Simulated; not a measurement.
# CH₆AlN + H₂: a complex and its separated parts

The complex below is one end of an elementary step. How strongly is it bound against its free parts?

Method: PBE0-D4/def2-TZVP structures, single points in def2-TZVPP, no counterpoise correction; program: unnamed code, Gaussian basis.

Levels: SPW92, PBE-D4, BLYP-D4, r2SCAN-D4, B97M-V, PBE0-D4, B3LYP-D4, r2SCAN0-D4, BHLYP-D4, CAM-B3LYP-D4, wB97X-V, wB97M-V, B2PLYP, PBE-QIDH, RPA on PBE, Hartree-Fock, MP2, CCSD, CCSD(T).

Correlated methods freeze the cores. B3LYP uses VWN-RPA correlation. B2PLYP carries no dispersion term here.

78 further runs of the same task are left out: 78 set aside as unsound or not needed.

## Step 1: The starting structure

The complex: 11 atoms, charge 0, spin multiplicity 1.

Atoms are counted from 1 here; the program's logs count them from 0.

Bond lengths: Al1–H3 1.585 Å, Al1–H4 1.584 Å, Al1–N6 1.770 Å, H2–H5 0.749 Å, N6–C7 1.447 Å, N6–H8 1.009 Å, C7–H9 1.097 Å, C7–H10 1.097 Å, C7–H11 1.093 Å. Angles: H3–Al1–H4 124.7°, H3–Al1–N6 117.7°, H4–Al1–N6 117.5°, Al1–N6–C7 128.4°, Al1–N6–H8 119.6°, C7–N6–H8 112.0°, N6–C7–H9 112.5°, N6–C7–H10 112.4°, N6–C7–H11 109.8°, H9–C7–H10 107.6°, H9–C7–H11 107.1°, H10–C7–H11 107.1°.

Geometry (Å):

```mol
CH8AlN
  3D, bonds by distance, orders not assigned

 11  9  0  0  0  0  0  0  0  0999 V2000
   -0.3137   -0.9869    0.9209 Al  0  0
    2.3916   -1.4854    0.6431 H   0  0
   -0.4327   -2.2033   -0.0875 H   0  0
   -0.1223   -1.1290    2.4870 H   0  0
    2.3135   -0.7527    0.5058 H   0  0
   -0.4908    0.6467    0.2635 N   0  0
   -0.6834    1.0440   -1.1140 C   0  0
   -0.4505    1.4412    0.8846 H   0  0
    0.1379    1.6666   -1.4903 H   0  0
   -1.6161    1.6015   -1.2619 H   0  0
   -0.7336    0.1573   -1.7512 H   0  0
  1  3  8  0
  1  4  8  0
  1  6  8  0
  2  5  8  0
  6  7  8  0
  6  8  8  0
  7  9  8  0
  7 10  8  0
  7 11  8  0
M  END
```

Its parts: CH₆AlN holds atoms 1, 3, 4, 6, 7, 8, 9, 10, 11; H₂ holds atoms 2, 5. Each part counts its atoms afresh in its own runs.

## Step 2: Relaxing CH₆AlN alone

File relax-a/in.yaml:

```yaml
crystal:
  periodic: [false, false, false]
  atoms:
    - {symbol: Al, position_ang: [-0.313654, -0.986915, 0.920948]}
    - {symbol: H, position_ang: [-0.432671, -2.203295, -0.087475]}
    - {symbol: H, position_ang: [-0.122323, -1.129035, 2.486961]}
    - {symbol: N, position_ang: [-0.490808, 0.646706, 0.263502]}
    - {symbol: C, position_ang: [-0.683369, 1.043980, -1.114039]}
    - {symbol: H, position_ang: [-0.450467, 1.441218, 0.884608]}
    - {symbol: H, position_ang: [0.137931, 1.666581, -1.490309]}
    - {symbol: H, position_ang: [-1.616142, 1.601530, -1.261913]}
    - {symbol: H, position_ang: [-0.733608, 0.157340, -1.751235]}
basis:
  gaussian: {orbitals: def2-TZVP}
hamiltonian: {xc: pbe0, dispersion: d4}
relax: {f_tol: 0.005, max_steps: 200}
```

On the command line:

```bash
$ dft run in.yaml --threads 2 --pin off --events-out ev --progress --plain --max-ram 4352MiB
```

After this run come: Relaxing H₂ alone; SPW92/def2-TZVPP; PBE-D4/def2-TZVPP; BLYP-D4/def2-TZVPP; r2SCAN-D4/def2-TZVPP; B97M-V/def2-TZVPP; PBE0-D4/def2-TZVPP; B3LYP-D4/def2-TZVPP; r2SCAN0-D4/def2-TZVPP; BHLYP-D4/def2-TZVPP; CAM-B3LYP-D4/def2-TZVPP; wB97X-V/def2-TZVPP; wB97M-V/def2-TZVPP; B2PLYP/def2-TZVPP; PBE-QIDH/def2-TZVPP; RPA on PBE/def2-TZVPP; CCSD(T)/def2-TZVPP; Vibrations of CH₆AlN; Vibrations of H₂.

Before running it: what results should come out? Wanted: complex less parts, CCSD(T)/def2-TZVPP; with zero-point energy; largest T1 diagnostic.

As calculated:

```
                              quantity         value
complex less parts, CCSD(T)/def2-TZVPP  -1.78 kJ/mol
                with zero-point energy  +3.25 kJ/mol
                 largest T1 diagnostic         0.012
```

At CCSD(T) the complex lies 1.78 kJ/mol below its parts. The functionals run from B3LYP-D4, off by -0.48 kJ/mol, to SPW92, off by -9.12 kJ/mol, against CCSD(T). By rung, the mean size of the error is: LDA 9.12, GGA 1.97, meta-GGA 1.11, hybrid 1.89, range-separated hybrid 2.01, double hybrid 1.59 kJ/mol. PBE-D4 gives a relative energy 3.02 kJ/mol too low, an error of 170 % of the reference. No counterpoise was applied, and triple zeta lacks some correlation, so the CCSD(T) reference has a basis error of its own, and close matches with it are partly luck.

Time and hardware: 136 of the runs behind this (inputs of 2 to 11 atoms) took 0.05 to 83 s of wall time each (median 1.7 s), on 2 threads of Intel Xeon 6975P-C. Among them: BLYP-D4/def2-TZVPP (7 runs), 0.1 to 1.6 s each; PBE0-D4/def2-TZVPP (7 runs), 0.1 to 1.9 s each; CAM-B3LYP-D4/def2-TZVPP (7 runs), 0.1 to 2.2 s each; r2SCAN0-D4/def2-TZVPP (7 runs), 0.2 to 3 s each; wB97M-V/def2-TZVPP (7 runs), 0.15 to 5 s each; PBE0-D4/def2-TZVP vibrational analysis (7 runs), 0.2 to 83 s each. Each time covers all that its run computed. The hosts were shared, and the program was a development build.
